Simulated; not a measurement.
# Ta2AlN3: one candidate of a structure search, part 3 of 4

The task: take a trial cell of Ta2AlN3 to zero force and stress.

DFT PBE, scalar-relativistic, plane waves, PAW.

## (6) Spin check on a coarse mesh

input.yaml

```yaml
crystal:
  lattice:
    - [3.0863001204, 0.0, 0.0]
    - [-1.5431500602, 2.672814308, 0.0]
    - [0.0, 0.0, 7.4764653915]
  atoms:
    - { symbol: Ta, position: [0.3333333333, 0.6666666667, 0.1530964563], spin: 1.0 }
    - { symbol: Ta, position: [0.6666666667, 0.3333333333, 0.8469035437], spin: 1.0 }
    - { symbol: Al, position: [0.0, 0.0, 0.5] }
    - { symbol: "N", position: [0.0, 0.0, 0.0] }
    - { symbol: "N", position: [0.6666666667, 0.3333333333, 0.3496491233] }
    - { symbol: "N", position: [0.3333333333, 0.6666666667, 0.6503508767] }
basis:
  ecutwfc: 420
kpoints:
  mp_grid: { grid: [6, 6, 4] }
hamiltonian:
  xc: pbe
scf:
  occupations: { method: gaussian, width: 0.1 }
  lower_state_search: "off"
output:
  forces: true
  stress: true
  eigenvalues: true
  populations: true
magnetization:
  spin_polarized: true
```

The run is started by

```console
dft run input.yaml --threads 1 --pin off --max-ram 2560MiB --backend cpu --events-out ev --progress --plain --runs-dir out
```

The program printed (excerpt; [...] marks lines left out):

```text
[...]
SCF converged after 15 iterations
Magnetization: 0.0000 μB (22.0000 up, 22.0000 down)
Absolute magnetization: 0.0000 μB (∫|ρ↑−ρ↓|, with the PAW one-centre terms)
Spin contamination: 0.0000 ħ² per cell (⟨S²⟩ above its minimum at these occupations)
[...]
       -0.000000       0.000000       0.008537
  P = ⅓ Tr σ = -0.0092 GPa (-0.092 kbar)
--- Band table (eV; the first three rows and the last of 48) ---
[...]
--- Löwdin populations: 6 sites ---
  site symbol       q [e]    m [muB]
     0     Ta     12.1793     0.0000
     1     Ta     12.1793     0.0000
     2     Al      2.0580    -0.0000
     3      N      5.5831     0.0000
     4      N      5.8807     0.0000
     5      N      5.8807     0.0000
  spilling = 0.005431 (of n_electrons = 44.000000)
```

Wall time 4.2 s (1 thread of Intel Xeon 6975P-C (Granite Rapids), shared host); peak memory 0.41 GiB.

By site:

| atom | Löwdin electrons |
| --- | --- |
| Ta1 | 12.18 |
| Ta2 | 12.18 |
| Al3 | 2.06 |
| N4 | 5.58 |
| N5 | 5.88 |
| N6 | 5.88 |

The Löwdin counts miss 0.24 of the 44 electrons, which the atomic orbitals do not span, so they are no charges.

The same cell is solved with trial moments on Ta. The largest site moment that stays is 0.00 μB and the cell's total 0.00 μB. The workflow keeps spin only above 0.25 μB on a site, so the next run goes without spin.

## (7) Final relaxation

The end of the coarse run is made exact in the group found at a tolerance of 0.06 Å and reduced to its primitive cell.

input.yaml

```yaml
crystal:
  lattice:
    - [3.0863001204, 0.0, 0.0]
    - [-1.5431500602, 2.672814308, 0.0]
    - [0.0, 0.0, 7.4764653915]
  atoms:
    - { symbol: Ta, position: [0.3333333333, 0.6666666667, 0.1530964563] }
    - { symbol: Ta, position: [0.6666666667, 0.3333333333, 0.8469035437] }
    - { symbol: Al, position: [0.0, 0.0, 0.5] }
    - { symbol: "N", position: [0.0, 0.0, 0.0] }
    - { symbol: "N", position: [0.6666666667, 0.3333333333, 0.3496491233] }
    - { symbol: "N", position: [0.3333333333, 0.6666666667, 0.6503508767] }
basis:
  ecutwfc: 420
kpoints:
  mp_grid: { grid: [12, 12, 6] }
hamiltonian:
  xc: pbe
scf:
  occupations: { method: gaussian, width: 0.1 }
output:
  forces: true
  stress: true
  eigenvalues: true
relax:
  adjacent_minimum: "off"
  f_tol: 0.01
  max_steps: 80
  cell: { stress_tol: 0.05 }
```

The run is started by

```console
dft run input.yaml --threads 1 --pin off --max-ram 2560MiB --backend cpu --events-out ev --progress --plain --runs-dir out
```

The program printed:

```text
Warning: RAYON_NUM_THREADS=1 ignored (pool sized by the plan → 1); use --threads N
[... 10 set-up lines as earlier in the session ...]
Crystal: 6 atoms, lattice volume = 61.674 Å³
Basis set: ecut = 420 eV, 1213 PW (Γ), exchange–correlation on 48×48×100 points (8 copies of the dense FFT grid, shifted against one another)
Bands: 28, of which v1, the nominal top of the filled ones, is band 22 counted from 1 (21 counted from 0)
[... 1 set-up line as earlier in the session ...]
Space group: P-3m1 (ITA 164), of the structure as read, at distance tolerance 4.0e-5 Å
k-points: 100 of 864
[... 10 set-up lines as earlier in the session ...]
SCF iter   1: F=—  HF=-21559.182845 eV  |F-HF|=—  |Δ(HF+E_count)|=         —  Δρ=9.35e-3  dr2=1.80e-1  ethr=1.77e-3  ⟨swp⟩=5.9  Hψ=12894  notcnv=0
preconditioner: auto → Kerker (q_TF=auto, 2.579 Å⁻¹)  [metal: Δε(μ)=0.051 eV  Ē_g=10.196 eV  σ=0.100 eV  W_gap=0.27  n_scr=24 (ndim 8)  ℏωp=25.0 eV  f_vac=0.000  D(μ)=1.17/eV (n_scr^D=4)]
SCF iter   2: F=—  HF=-21559.168561 eV  |F-HF|=—  |Δ(HF+E_count)|=   1.43e-2  Δρ=4.82e-3  dr2=7.92e-2  ethr=4.08e-4  ⟨swp⟩=1.0  Hψ=3601  notcnv=0
SCF iter   3: F=—  HF=-21559.157804 eV  |F-HF|=—  |Δ(HF+E_count)|=   1.08e-2  Δρ=1.35e-3  dr2=1.11e-2  ethr=1.80e-4  ⟨swp⟩=2.0  Hψ=2975  notcnv=0
SCF iter   4: F=—  HF=-21559.155805 eV  |F-HF|=—  |Δ(HF+E_count)|=   2.00e-3  Δρ=5.29e-4  dr2=3.94e-4  ethr=2.53e-5  ⟨swp⟩=2.0  Hψ=3261  notcnv=0
SCF iter   5: F=—  HF=-21559.155764 eV  |F-HF|=—  |Δ(HF+E_count)|=   4.05e-5  Δρ=1.21e-4  dr2=1.18e-5  ethr=8.96e-7  ⟨swp⟩=2.0  Hψ=3787  notcnv=0  defer=18
SCF iter   6: F=—  HF=-21559.155816 eV  |F-HF|=—  |Δ(HF+E_count)|=   5.25e-5  Δρ=3.98e-5  dr2=1.10e-6  ethr=2.69e-8  ⟨swp⟩=2.0  Hψ=4178  notcnv=0  defer=94
SCF iter   7: F=-21559.155816 eV  HF=-21559.155816 eV  |F-HF|=4.84e-8  |Δ(HF+E_count)|=   2.59e-7  Δρ=8.57e-6  dr2=6.98e-8  ethr=2.27e-10  ⟨swp⟩=8.1  Hψ=14024  notcnv=0
SCF 1 converged in 7 iterations: F = -21559.155816 eV  dr2 = 6.98e-8
relax step   1: F+E_penalty+E_count = -21559.15581618 eV  Δ(F+E_penalty+E_count) = +0.000e0 eV  max|allowed force component| = 3.074e-1 eV/Å  Δτ_max = 0.0000 Å  P = +0.068 GPa  Ω = 61.674 Å³  (7 SCF iters, dr2 threshold 1.00e-7 eV, accepted)
Crystal: 6 atoms, lattice volume = 61.613 Å³
[... 2 set-up lines as earlier in the session ...]
iter 1 solved again at ethr=4.53e-5 eV; its pass at ethr=3.10e-3 eV (dr2=2.00e-2 eV) is discarded
SCF iter   1: F=—  HF=-21559.170546 eV  |F-HF|=—  |Δ(HF+E_count)|=         —  Δρ=3.16e-3  dr2=1.98e-2  ethr=4.53e-5  ⟨swp⟩=1.6  Hψ=15141  notcnv=0
preconditioner: auto → Kerker (q_TF=auto, 2.579 Å⁻¹)  [metal: Δε(μ)=0.022 eV  Ē_g=10.276 eV  σ=0.100 eV  W_gap=0.12  n_scr=24 (ndim 8)  ℏωp=25.0 eV  f_vac=0.000  D(μ)=1.90/eV (n_scr^D=10)]
SCF iter   2: F=—  HF=-21559.168366 eV  |F-HF|=—  |Δ(HF+E_count)|=   2.18e-3  Δρ=1.87e-3  dr2=9.36e-3  ethr=4.50e-5  ⟨swp⟩=1.0  Hψ=2802  notcnv=0
SCF iter   3: F=—  HF=-21559.166447 eV  |F-HF|=—  |Δ(HF+E_count)|=   1.92e-3  Δρ=4.11e-4  dr2=6.18e-4  ethr=2.13e-5  ⟨swp⟩=2.8  Hψ=4342  notcnv=0
SCF iter   4: F=—  HF=-21559.166348 eV  |F-HF|=—  |Δ(HF+E_count)|=   9.97e-5  Δρ=1.73e-4  dr2=5.30e-5  ethr=1.41e-6  ⟨swp⟩=2.0  Hψ=3185  notcnv=0
SCF iter   5: F=—  HF=-21559.166392 eV  |F-HF|=—  |Δ(HF+E_count)|=   4.42e-5  Δρ=4.28e-5  dr2=3.10e-6  ethr=1.20e-7  ⟨swp⟩=2.0  Hψ=3656  notcnv=0
SCF iter   6: F=-21559.166391 eV  HF=-21559.166391 eV  |F-HF|=6.63e-8  |Δ(HF+E_count)|=   6.22e-7  Δρ=9.17e-6  dr2=9.67e-8  ethr=1.36e-9  ⟨swp⟩=7.2  Hψ=12120  notcnv=0
SCF 2 converged in 6 iterations: F = -21559.166391 eV  dr2 = 9.67e-8
relax step   2: F+E_penalty+E_count = -21559.16639106 eV  Δ(F+E_penalty+E_count) = -1.057e-2 eV  max|allowed force component| = 2.946e-1 eV/Å  Δτ_max = 0.0134 Å  P = -0.459 GPa  Ω = 61.613 Å³  energy of the carried Pulay correction = +1.879e-4 eV  (6 SCF iters, dr2 threshold 6.00e-7 eV, accepted)
Crystal: 6 atoms, lattice volume = 59.259 Å³
Basis set: ecut = 420 eV, 1155 PW (Γ), exchange–correlation on 48×48×100 points (8 copies of the dense FFT grid, shifted against one another)
SCF iter   1: F=—  HF=-21559.738657 eV  |F-HF|=—  |Δ(HF+E_count)|=         —  Δρ=3.31e-2  dr2=1.89e0  ethr=3.10e-3  ⟨swp⟩=9.5  Hψ=16023  notcnv=0
preconditioner: auto → Kerker (q_TF=auto, 2.596 Å⁻¹)  [metal: Δε(μ)=0.024 eV  Ē_g=10.562 eV  σ=0.100 eV  W_gap=0.14  n_scr=24 (ndim 8)  ℏωp=25.5 eV  f_vac=0.000  D(μ)=2.27/eV (n_scr^D=24)]
SCF iter   2: F=—  HF=-21559.542852 eV  |F-HF|=—  |Δ(HF+E_count)|=   1.96e-1  Δρ=1.73e-2  dr2=8.13e-1  ethr=3.10e-3  ⟨swp⟩=1.7  Hψ=3751  notcnv=0  defer=47
SCF iter   3: F=—  HF=-21559.396876 eV  |F-HF|=—  |Δ(HF+E_count)|=   1.46e-1  Δρ=4.52e-3  dr2=1.06e-1  ethr=1.85e-3  ⟨swp⟩=2.3  Hψ=3786  notcnv=0  defer=106
SCF iter   4: F=—  HF=-21559.377421 eV  |F-HF|=—  |Δ(HF+E_count)|=   1.95e-2  Δρ=1.92e-3  dr2=9.26e-3  ethr=2.41e-4  ⟨swp⟩=2.1  Hψ=4206  notcnv=0  defer=106
SCF iter   5: F=—  HF=-21559.375910 eV  |F-HF|=—  |Δ(HF+E_count)|=   1.51e-3  Δρ=4.92e-4  dr2=3.58e-4  ethr=2.10e-5  ⟨swp⟩=2.0  Hψ=3481  notcnv=0  defer=106
SCF iter   6: F=—  HF=-21559.375749 eV  |F-HF|=—  |Δ(HF+E_count)|=   1.61e-4  Δρ=1.86e-4  dr2=2.95e-5  ethr=8.14e-7  ⟨swp⟩=2.0  Hψ=3905  notcnv=0  defer=106
SCF iter   7: F=—  HF=-21559.375744 eV  |F-HF|=—  |Δ(HF+E_count)|=   4.70e-6  Δρ=3.84e-5  dr2=9.30e-7  ethr=6.71e-8  ⟨swp⟩=2.0  Hψ=4021  notcnv=0  defer=106
SCF iter   8: F=-21559.375744 eV  HF=-21559.375744 eV  |F-HF|=2.49e-8  |Δ(HF+E_count)|=   1.18e-7  Δρ=8.46e-6  dr2=4.55e-8  ethr=1.36e-9  ⟨swp⟩=10.5  Hψ=12505  notcnv=0
SCF 3 converged in 8 iterations: F = -21559.375744 eV  dr2 = 4.55e-8
relax step   3: F+E_penalty+E_count = -21559.37574416 eV  Δ(F+E_penalty+E_count) = -2.094e-1 eV  max|allowed force component| = 1.166e0 eV/Å  Δτ_max = 0.1569 Å  P = +6.150 GPa  Ω = 59.259 Å³  energy of the carried Pulay correction = +7.516e-3 eV  (8 SCF iters, dr2 threshold 6.00e-7 eV, accepted)
[... from here on, the SCF cycles and remarks between the steps are left out ...]
relax step   4: F+E_penalty+E_count = -21559.40037021 eV  Δ(F+E_penalty+E_count) = -2.463e-2 eV  max|allowed force component| = 6.585e-1 eV/Å  Δτ_max = 0.0588 Å  P = -0.536 GPa  Ω = 60.659 Å³  energy of the carried Pulay correction = +3.121e-3 eV  (7 SCF iters, dr2 threshold 6.00e-7 eV, accepted)
relax step   5: F+E_penalty+E_count = -21559.36506366 eV  Δ(F+E_penalty+E_count) = +3.531e-2 eV  max|allowed force component| = 9.967e-1 eV/Å  Δτ_max = 0.0660 Å  P = +0.766 GPa  Ω = 59.997 Å³  energy of the carried Pulay correction = +5.187e-3 eV  (8 SCF iters, dr2 threshold 6.00e-7 eV, rejected (line search))
relax step   6: F+E_penalty+E_count = -21559.46488360 eV  Δ(F+E_penalty+E_count) = -6.451e-2 eV  max|allowed force component| = 9.310e-2 eV/Å  Δτ_max = 0.0475 Å  P = +0.347 GPa  Ω = 60.192 Å³  energy of the carried Pulay correction = +4.575e-3 eV  (9 SCF iters, accepted)
relax step   7: F+E_penalty+E_count = -21559.46574482 eV  Δ(F+E_penalty+E_count) = -8.612e-4 eV  max|allowed force component| = 2.052e-2 eV/Å  Δτ_max = 0.0048 Å  P = +0.015 GPa  Ω = 60.285 Å³  energy of the carried Pulay correction = +4.287e-3 eV  (6 SCF iters, dr2 threshold 5.42e-7 eV, accepted)
relax step   8: F+E_penalty+E_count = -21559.46579221 eV  Δ(F+E_penalty+E_count) = -4.739e-5 eV  max|allowed force component| = 9.392e-3 eV/Å  Δτ_max = 0.0012 Å  P = +0.082 GPa  Ω = 60.278 Å³  energy of the carried Pulay correction = +4.308e-3 eV  (6 SCF iters, dr2 threshold 2.63e-8 eV, accepted)
relax step   9: F+E_penalty+E_count = -21559.46574973 eV  Δ(F+E_penalty+E_count) = +4.248e-5 eV  max|allowed force component| = 1.564e-3 eV/Å  Δτ_max = 0.0003 Å  P = -0.004 GPa  Ω = 60.294 Å³  energy of the carried Pulay correction = +4.259e-3 eV  (6 SCF iters, dr2 threshold 2.35e-8 eV, accepted)
relax step  10: F+E_penalty+E_count = -21559.47439156 eV  Δ(F+E_penalty+E_count) = -8.642e-3 eV  max|allowed force component| = 1.485e-3 eV/Å  Δτ_max = 0.0000 Å  P = +0.107 GPa  Ω = 60.294 Å³  stress off target by 7.28e-1 GPa  SCF on the basis re-selected at this cell (its energy is not comparable with the rows above)  (6 SCF iters)
relax step  11: F+E_penalty+E_count = -21559.47469945 eV  Δ(F+E_penalty+E_count) = -3.079e-4 eV  max|allowed force component| = 8.814e-3 eV/Å  Δτ_max = 0.0013 Å  P = -0.004 GPa  Ω = 60.311 Å³  energy of the carried Pulay correction = -5.228e-5 eV  (6 SCF iters, dr2 threshold 6.00e-7 eV, accepted)
relax step  12: F+E_penalty+E_count = -21559.47471143 eV  Δ(F+E_penalty+E_count) = -1.198e-5 eV  max|allowed force component| = 2.691e-4 eV/Å  Δτ_max = 0.0004 Å  P = +0.001 GPa  Ω = 60.312 Å³  energy of the carried Pulay correction = -5.455e-5 eV  (6 SCF iters, dr2 threshold 3.05e-8 eV, accepted)
iter 1 solved again at ethr=2.14e-8 eV; its pass at ethr=3.10e-3 eV (dr2=9.43e-6 eV) is discarded
SCF iter   1: F=—  HF=-21559.474741 eV  |F-HF|=—  |Δ(HF+E_count)|=         —  Δρ=1.34e-5  dr2=1.05e-8  ethr=2.14e-8  ⟨swp⟩=3.4  Hψ=21172  notcnv=0
preconditioner: auto → Kerker (q_TF=auto, 2.589 Å⁻¹)  [metal: Δε(μ)=0.016 eV  Ē_g=10.210 eV  σ=0.100 eV  W_gap=0.09  n_scr=24 (ndim 8)  ℏωp=25.3 eV  f_vac=0.000  D(μ)=2.18/eV (n_scr^D=12)]
SCF iter   2: F=—  HF=-21559.474754 eV  |F-HF|=—  |Δ(HF+E_count)|=   1.32e-5  Δρ=7.19e-6  dr2=3.37e-9  ethr=2.39e-11  ⟨swp⟩=2.8  Hψ=5252  notcnv=0
SCF iter   3: F=—  HF=-21559.474754 eV  |F-HF|=—  |Δ(HF+E_count)|=   1.60e-8  Δρ=7.09e-7  dr2=1.79e-10  ethr=7.65e-12  ⟨swp⟩=2.0  Hψ=4193  notcnv=0
iter 4 did not close the SCF: its close was put off for the readings that it lacked (scf_convergence_deferred on its scf_iter line)
SCF iter   4: F=-21559.474754 eV  HF=-21559.474754 eV  |F-HF|=5.09e-11  |Δ(HF+E_count)|=  1.38e-10  Δρ=2.33e-7  dr2=5.83e-11  ethr=1.00e-12  ⟨swp⟩=1.0  Hψ=2800  notcnv=0
iter 5 did not close the SCF: its close was put off for the readings that it lacked (scf_convergence_deferred on its scf_iter line)
SCF iter   5: F=-21559.474754 eV  HF=-21559.474754 eV  |F-HF|=0.00e0  |Δ(HF+E_count)|=  7.28e-12  Δρ=7.18e-8  dr2=6.21e-12  ethr=1.00e-12  ⟨swp⟩=1.0  Hψ=2800  notcnv=0
iter 6 did not close the SCF: its close was put off for the readings that it lacked (scf_convergence_deferred on its scf_iter line)
SCF iter   6: F=-21559.474754 eV  HF=-21559.474754 eV  |F-HF|=1.46e-11  |Δ(HF+E_count)|=  7.28e-12  Δρ=6.39e-8  dr2=1.32e-12  ethr=1.00e-12  ⟨swp⟩=1.0  Hψ=2800  notcnv=0
iter 7 did not close the SCF: its close was put off for the readings that it lacked (scf_convergence_deferred on its scf_iter line)
SCF iter   7: F=-21559.474754 eV  HF=-21559.474754 eV  |F-HF|=3.64e-12  |Δ(HF+E_count)|=  3.64e-12  Δρ=2.12e-8  dr2=9.80e-14  ethr=1.00e-12  ⟨swp⟩=1.0  Hψ=2800  notcnv=0
SCF iter   8: F=-21559.474754 eV  HF=-21559.474754 eV  |F-HF|=0.00e0  |Δ(HF+E_count)|=  3.64e-12  Δρ=5.73e-9  dr2=1.37e-14  ethr=1.00e-12  ⟨swp⟩=1.8  Hψ=6211  notcnv=0
SCF 13 converged in 8 iterations: F = -21559.474754 eV  dr2 = 1.37e-14
relax step  13: F+E_penalty+E_count = -21559.47475436 eV  Δ(F+E_penalty+E_count) = -4.293e-5 eV  max|allowed force component| = 3.031e-4 eV/Å  Δτ_max = 0.0000 Å  P = +0.002 GPa  Ω = 60.312 Å³  stress off target by 1.42e-2 GPa  SCF on the basis re-selected at this cell (its energy is not comparable with the rows above)  (8 SCF iters)
basis re-selected at this cell: Δ(F+E_penalty+E_count) = -4.293e-5 eV, ΔP = +0.001 GPa vs the last step (what re-selecting the basis moved, of the pressure what is left beyond the Pulay correction that the steps carried, after the strain that the cell walked since its last selection, with what the two solves' SCF thresholds leave and, on support functions, any second-order correction that the steps lacked; it is no measure of the basis error at this ecutwfc). This SCF's stress stands 1.42e-2 GPa from its target on what of the cell is left free (relax.cell.stress_tol is 5.00e-2 GPa) and its largest allowed force component is 3.03e-4 eV/Å (relax.f_tol is 1.00e-2 eV/Å): within both
SCF converged after 8 iterations
Free energy (F): -21559.474754 eV
Harris-Foulkes:  -21559.474754 eV  (|F-HF|=0.00e0)
Internal energy: -21559.463877 eV  (E = F + TS)
E sigma→0 (E₀):  -21559.469316 eV
Entropy (-TS):   -0.010877 eV (-1.813 meV/atom)
Fermi energy:    18.474751 eV
--- Per-component energies (eV) ---
  E_band       = -100.307206
  E_kinetic    = 1161.458401
  E_local      = -1930.516043  (includes V_loc(G=0)·N_el)
  E_nonlocal   = 174.053922
  E_hartree    = 728.254484
  E_xc         = -662.464175
  E_vxc        = -673.903906  (∫ρ·V_xc dr)
  E_paw        = -17643.010265  (= ΣΔE_a)
  E_vpaw       = -287.909088  (= ΣTr[D̂ρ^β])
  E_aug_tail   = 0.000540  (compensation charges beyond the density's cutoff)
  E_ewald      = -3387.240742
  E_smearing   = -0.010877  (= −TS)
  E_closure    = 0.000000  (closes the sum)
  Σ components = -21559.474754   (vs F -21559.474754, Δ=0.00e0)
--- Forces (eV/Å), atoms counted from 1 ---
  atom   1  Ta    -0.00000000     0.00000000    -0.00005934
  atom   2  Ta     0.00000000     0.00000000     0.00005934
  atom   3  Al     0.00000000    -0.00000000     0.00000000
  atom   4  N      0.00000000    -0.00000000     0.00000000
  atom   5  N      0.00000000    -0.00000000    -0.00030309
  atom   6  N     -0.00000000     0.00000000     0.00030309
  max |Σ_I F_I| component: 2.08e-17 eV/Å
--- Stress (GPa, compression-positive) ---
       -0.004186      -0.000000       0.000000
        0.000000      -0.004186      -0.000000
        0.000000      -0.000000       0.014152
  P = ⅓ Tr σ = 0.0019 GPa (0.019 kbar)
--- Band table (eV; the first three rows and the last of 100) ---
  k-point 0: bands = ["-50.4771", "-50.4623", "-17.3677", "-17.0427", "-16.5919", "-16.5919", "-16.5768", "-16.5768", "-0.0237", "1.6816", "2.1327", "9.7117", "10.3035", "13.1420", "13.1420", "14.6617", "14.6617", "15.4125", "16.0258", "16.0607", "16.0607", "18.1741", "18.1741", "18.8033", "19.6000", "19.6000", "20.7429", "20.7429"]
  k-point 1: bands = ["-50.4771", "-50.4623", "-17.3674", "-17.0431", "-16.5919", "-16.5919", "-16.5768", "-16.5768", "0.0359", "1.3820", "2.4010", "9.2630", "10.8972", "13.1276", "13.1276", "14.7327", "14.7327", "14.7403", "15.9700", "15.9700", "16.5635", "18.2229", "18.2229", "18.7681", "19.5740", "19.5740", "20.7475", "20.7475"]
  k-point 2: bands = ["-50.4771", "-50.4623", "-17.3666", "-17.0439", "-16.5919", "-16.5919", "-16.5768", "-16.5768", "0.2034", "0.9691", "2.7052", "8.8169", "11.7990", "13.1005", "13.1005", "13.7734", "14.9056", "14.9056", "15.7605", "15.7605", "17.1005", "18.3171", "18.3171", "18.6964", "19.5232", "19.5232", "20.7519", "20.7519"]
  k-point 99: bands = ["-50.3852", "-50.3852", "-17.3320", "-17.2834", "-17.2834", "-17.2373", "-16.9554", "-16.9554", "2.3652", "3.0460", "3.0460", "10.1912", "10.8139", "10.8139", "11.5144", "11.5144", "11.6057", "11.8977", "13.9317", "13.9317", "18.7543", "19.0039", "19.3500", "19.3500", "21.1347", "21.1347", "23.2374", "23.3440"]
--- Relaxed structure (11 steps of the walk, 10 accepted, 2 SCFs on fresh bases) ---
  F+E_penalty+E_count = -21559.47475436 eV   max|allowed force component| = 3.031e-4 eV/Å   (the final SCF, on the basis selected at the relaxed cell)
  cell:  # Å, volume = 60.3118 Å³
    - [2.9409786356449916, -2.5271613659110315e-32, 1.1811915951541807e-17]
    - [-1.4704893178224958, 2.5469622104558614, -5.9059579757709035e-18]
    - [2.861399649203832e-17, 4.73801546925159e-32, 8.051704569041227]
  atoms:
    - { symbol: Ta, position: [0.3333333333333333, 0.6666666666666666, 0.17375974036568959] }
    - { symbol: Ta, position: [0.6666666666666666, 0.3333333333333333, 0.8262402596343102] }
    - { symbol: Al, position: [-7.703719777548943e-34, -1.281312866947579e-34, 0.5] }
    - { symbol: N, position: [-9.57013857869612e-35, -8.60984701661377e-35, -4.688829334186851e-19] }
    - { symbol: N, position: [0.6666666666666666, 0.3333333333333333, 0.3590103498216657] }
    - { symbol: N, position: [0.3333333333333333, 0.6666666666666666, 0.6409896501783341] }
```

It took 60 s on 1 thread of Intel Xeon 6975P-C (Granite Rapids), shared host; peak memory 0.48 GiB.

Relaxation path:

```
step  energy from step 1 (eV/cell)  largest force component (eV/Å)  pressure (GPa)  volume (Å³)
   1                        0.0000                          0.3074            0.07        61.67
   2                       -0.0106                          0.2946           -0.46        61.61
   3                       -0.2199                          1.1663            6.15        59.26
   4                       -0.2446                          0.6585           -0.54        60.66
   5                       -0.2092                          0.9967            0.77        60.00
   6                       -0.3091                          0.0931            0.35        60.19
   7                       -0.3099                          0.0205            0.01        60.28
   8                       -0.3100                          0.0094            0.08        60.28
   9                       -0.3099                          0.0016            0.00        60.29
  10                       -0.3186                          0.0015            0.11        60.29
  11                       -0.3189                          0.0088            0.00        60.31
  12                       -0.3189                          0.0003            0.00        60.31
  13                       -0.3189                          0.0003            0.00        60.31
```

Step 1 is the start. Steps 10, 13 each repeat the geometry before them on a plane-wave basis chosen anew, so the energy can jump there without any move. Step 5 was tried and not accepted.

|  | before | after | change |
| --- | --- | --- | --- |
| a (Å) | 3.086 | 2.941 | -4.7 % |
| b (Å) | 3.086 | 2.941 | -4.7 % |
| c (Å) | 7.476 | 8.052 | +7.7 % |
| volume (Å³/atom) | 10.28 | 10.05 | -2.2 % |
| shortest distance (Å) | 2.107 | 2.043 | -3.1 % |
| space group (0.01 Å) | P-3m1 | P-3m1 | same |

Forces and stress were held to the start's 12 operations: a distortion of lower symmetry was not tested.

(Part 3 of 4 ends here.)
